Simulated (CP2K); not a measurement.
**One shape, several levels: doublet CH3Br+**

We compute a comparison of 3 runs (AM1, PM3, GFN1-xTB) of doublet CH3Br+. 

The results are computed with CP2K 2026.2.

8 further runs of the same task are left out: 6 that didn't finish, 2 set aside as unsound or not needed.

### 1 The system as given

CH3Br+ has 5 atoms, charge +1, and is taken as a doublet. As SMILES of the parent species, `CBr`. Geometry: relaxed at PBE0-D4/def2-TZVP. That shape belongs to the parent species and isn't relaxed for this state.

Bond lengths: C1–Br2 1.933 Å, C1–H3 1.086 Å, C1–H4 1.086 Å, C1–H5 1.086 Å. Angles: Br2–C1–H3 108.0°, Br2–C1–H4 108.0°, Br2–C1–H5 108.0°, H3–C1–H4 110.9°, H3–C1–H5 110.9°, H4–C1–H5 110.9°.

### 2 The energy at AM1 (run 1)

The input, qs.inp:

```
&GLOBAL
   PROJECT qs
   RUN_TYPE ENERGY
   PRINT_LEVEL MEDIUM
&END
&FORCE_EVAL
   METHOD QUICKSTEP
   &DFT
      CHARGE 1
      MULTIPLICITY 2
      UKS T
      &QS
         METHOD AM1
         EPS_DEFAULT 1.0E-10
         &SE
            &COULOMB
               CUTOFF [angstrom] 50
               RC_RANGE [angstrom] 0
            &END
            &EXCHANGE
               CUTOFF [angstrom] 50
               RC_RANGE [angstrom] 0
            &END
         &END
      &END
      &POISSON
         PERIODIC NONE
         POISSON_SOLVER ANALYTIC
      &END
      # SCF settings
      &SCF
         SCF_GUESS ATOMIC
         EPS_SCF 1.0E-06
         MAX_SCF 150
         &DIAGONALIZATION
            ALGORITHM STANDARD
         &END
         &MIXING
            METHOD DIRECT_P_MIXING
            ALPHA 0.4
         &END
      &END
      &PRINT
         &MOMENTS
            PERIODIC F
            REFERENCE COM
            MAX_MOMENT 1
         &END
         &MO ON
            ENERGIES T
            OCCUPATION_NUMBERS T
            NDIGITS 6
            &EACH
               QS_SCF 0
            &END
            ADD_LAST NUMERIC
         &END
         &HIRSHFELD OFF
         &END
      &END
   &END
   # atoms, cell and kinds
   &SUBSYS
      &CELL
         ABC [angstrom] 17.9 18.1 17.8
         PERIODIC NONE
      &END
      &COORD
         C      8.795650     9.268950     8.916000
         Br     9.903050     7.980950     7.994400
         H      9.418450    10.119050     9.178900
         H      8.395650     8.791250     9.805600
         H      7.996950     9.566550     8.243100
      &END
   &END
&END
```

Started as:

```
$ OMP_NUM_THREADS=1 cp2k.psmp -i qs.inp > qs.out 2>&1
```

The program printed:

```text
CP2K| version string:                                       CP2K version 2026.2
[...]
 GLOBAL| Method name                                                        CP2K
[...]
 GLOBAL| Run type                                                         ENERGY
[...]
                             - Atoms:                                          5
[...]
                             - Spherical basis functions:                     11
[...]
 Number of electrons:                                                          7
[...]
     1 P_Mix/Diag. 0.40E+00    0.0     0.31940882       -16.1125355023 -1.61E+01
[...]
    19 DIIS/Diag.  0.34E-06    0.0     0.00000083       -18.8303222313 -2.12E-11
  *** SCF run converged in    19 steps ***
  Core-core repulsion energy [eV]:                            440.73525700875263
  Core Hamiltonian energy [eV]:                              -786.63887128540921
  Two-electron integral energy [eV]:                         -332.99102420176916
  Electronic energy [eV]:                                    -953.13438338629373
  Total energy [eV]:                                         -512.39912637754117
  Atomic reference energy [eV]:                               522.66740038204568
  Heat of formation [kcal/mol]:                               236.79204259291177
[...]
 SE_DIPOLE| Moment [Debye]          1.53922072      -1.84994901      -1.40423929
 SE_DIPOLE| Derivative [a.u.]       0.00000000       0.00000000       0.00000000
 ENERGY| Total FORCE_EVAL ( QS ) energy [hartree]            -18.830322231262926
[...]
```

Run time: 0.28 s. Hardware: 1 thread of Arm Neoverse V1, shared host.

### 3 The energy at PM3 (run 2)

The input, molecule.inp:

```
&GLOBAL
    PROJECT molecule
    RUN_TYPE ENERGY
    PRINT_LEVEL MEDIUM
&END GLOBAL

&FORCE_EVAL
    METHOD QS
    &DFT
        CHARGE 1
        MULTIPLICITY 2
        SPIN_POLARIZED T
        &QS
            METHOD PM3
            EPS_DEFAULT 1.0E-10
            &SE
                &COULOMB
                    CUTOFF [angstrom] 50
                    RC_RANGE [angstrom] 0
                &END COULOMB
                &EXCHANGE
                    CUTOFF [angstrom] 50
                    RC_RANGE [angstrom] 0
                &END EXCHANGE
            &END SE
        &END QS
        &POISSON
            PERIODIC NONE
            POISSON_SOLVER ANALYTIC
        &END POISSON
        &SCF
            SCF_GUESS ATOMIC
            EPS_SCF 1.0E-06
            MAX_SCF 100
            &DIAGONALIZATION
                ALGORITHM STANDARD
            &END DIAGONALIZATION
            &MIXING
                METHOD DIRECT_P_MIXING
                ALPHA 0.4
            &END MIXING
        &END SCF
        # extra output
        &PRINT
            &MOMENTS
                PERIODIC F
                REFERENCE COM
                MAX_MOMENT 1
            &END MOMENTS
            &MO ON
                ENERGIES T
                OCCUPATION_NUMBERS T
                NDIGITS 6
                &EACH
                    QS_SCF 0
                &END EACH
                ADD_LAST NUMERIC
            &END MO
            &HIRSHFELD OFF
            &END HIRSHFELD
        &END PRINT
    &END DFT
    &SUBSYS
        # vacuum box
        &CELL
            ABC 13.9 14.1 13.8
            PERIODIC NONE
        &END CELL
        &COORD
            C     -0.106300     0.123600     0.088400
            Br     1.001100    -1.164400    -0.833200
            H      0.516500     0.973700     0.351300
            H     -0.506300    -0.354100     0.978000
            H     -0.905000     0.421200    -0.584500
        &END COORD
        &TOPOLOGY
            &CENTER_COORDINATES
            &END CENTER_COORDINATES
        &END TOPOLOGY
    &END SUBSYS
&END FORCE_EVAL
```

Started as:

```
$ OMP_NUM_THREADS=1 cp2k.psmp -i molecule.inp > molecule.out 2>&1
```

The program printed:

```text
CP2K| version string:                                       CP2K version 2026.2
[...]
 GLOBAL| Method name                                                        CP2K
[...]
 GLOBAL| Run type                                                         ENERGY
[...]
                             - Atoms:                                          5
[...]
                             - Spherical basis functions:                     11
[...]
 Number of electrons:                                                          7
[...]
     1 P_Mix/Diag. 0.40E+00    0.0     0.36536242       -16.1613064898 -1.62E+01
[...]
    21 DIIS/Diag.  0.11E-06    0.0     0.00000028       -18.6539451946 -3.08E-12
  *** SCF run converged in    21 steps ***
  Core-core repulsion energy [eV]:                            440.78783799416840
  Core Hamiltonian energy [eV]:                              -783.65051793933117
  Two-electron integral energy [eV]:                         -329.47396636696732
  Electronic energy [eV]:                                    -948.38750112281480
  Total energy [eV]:                                         -507.59966312864634
  Atomic reference energy [eV]:                               518.33789338204565
  Heat of formation [kcal/mol]:                               247.62949200809791
[...]
 SE_DIPOLE| Moment [Debye]          0.68751730      -0.84752827      -0.67856098
 SE_DIPOLE| Derivative [a.u.]       0.00000000       0.00000000       0.00000000
 ENERGY| Total FORCE_EVAL ( QS ) energy [hartree]            -18.653945194571410
[...]
```

Run time: 0.28 s. Hardware: 1 thread of Arm Neoverse V1, shared host.

### 4 A single-point energy at GFN1-xTB (run 3)

The input, molecule.xyz:

```xyz
5

C     -0.106300     0.123600     0.088400
Br     1.001100    -1.164400    -0.833200
H      0.516500     0.973700     0.351300
H     -0.506300    -0.354100     0.978000
H     -0.905000     0.421200    -0.584500
```

The input, qs.inp:

```
&GLOBAL
    PROJECT qs
    RUN_TYPE ENERGY
    PRINT_LEVEL MEDIUM
&END

&FORCE_EVAL
    METHOD Quickstep
    &DFT
        CHARGE 1
        MULTIPLICITY 2
        LSD T
        &QS
            METHOD XTB
            EPS_DEFAULT 1.0E-10
            &XTB
                GFN_TYPE 1
                CHECK_ATOMIC_CHARGES F
            &END
        &END
        # cluster boundary conditions
        &POISSON
            PERIODIC NONE
            POISSON_SOLVER ANALYTIC
        &END
        &SCF
            SCF_GUESS ATOMIC
            EPS_SCF 1.0E-07
            MAX_SCF 40
            &OT
                MINIMIZER CG
                PRECONDITIONER FULL_SINGLE_INVERSE
            &END
            &OUTER_SCF
                EPS_SCF 1.0E-07
                MAX_SCF 10
            &END
        &END
        # extra output
        &PRINT
            &MOMENTS
                PERIODIC F
                REFERENCE COM
                MAX_MOMENT 1
            &END
            &MO_CUBES
                NLUMO 3
                NHOMO -1
                WRITE_CUBE F
            &END
            &HIRSHFELD OFF
            &END
        &END
    &END
    &SUBSYS
        &CELL
            ABC 13.9 14.1 13.8
            PERIODIC NONE
        &END
        &TOPOLOGY
            COORD_FILE_NAME molecule.xyz
            COORD_FILE_FORMAT XYZ
            &CENTER_COORDINATES
            &END
        &END
    &END
&END
```

Started as:

```
$ OMP_NUM_THREADS=1 cp2k.psmp -i qs.inp > qs.out 2>&1
```

The program printed:

```text
CP2K| version string:                                       CP2K version 2026.2
[...]
 GLOBAL| Method name                                                        CP2K
[...]
 GLOBAL| Run type                                                         ENERGY
[...]
                             - Atoms:                                          5
[...]
                             - Spherical basis functions:                     19
[...]
 Number of electrons:                                                          7
[...]
     1 OT CG       0.80E-01    0.0     0.03182454        -6.9679033827 -6.97E+00
[...]
    36 OT CG       0.34E+00    0.0     0.00000005        -6.9904943076 -4.31E-13
  *** SCF run converged in    36 steps ***
[...]
 TB_DIPOLE| Moment [Debye]         -3.28405084       3.58366865       2.88619158
 TB_DIPOLE| Derivative [a.u.]       0.00000000       0.00000000       0.00000000
[...]
 ENERGY| Total FORCE_EVAL ( QS ) energy [hartree]             -6.990494307556999
[...]
```

Run time: 1 s. Hardware: 1 thread of Arm Neoverse V1, shared host.

### 5 The series

| run | level | iteration cap | cell | energy (Eh) | HOMO energy (eV) | heat of formation (kcal/mol) | wall time |
| --- | --- | --- | --- | --- | --- | --- | --- |
| 1 | AM1 | 150 | (17.9, 18.1, 17.8) | -18.830322 | -18.55 | 236.8 | 0.28 s |
| 2 | PM3 | 100 | (13.9, 14.1, 13.8) | -18.653945 | -17.93 | 247.6 | 0.28 s |
| 3 | GFN1-xTB | 40 | (13.9, 14.1, 13.8) | -6.990494 | -21.35 | – | 1 s |

### 6 Results

```
                                 quantity         value
                      run 3: total energy   -6.99049 Eh
run 3: HOMO energy (highest over α and β)     -21.35 eV
                 run 3: dispersion energy  -2.36 kJ/mol
```

Force-field and semi-empirical energies have zeros of their own, so their totals don't compare. All runs together took 1.6 s, the longest 1 s.
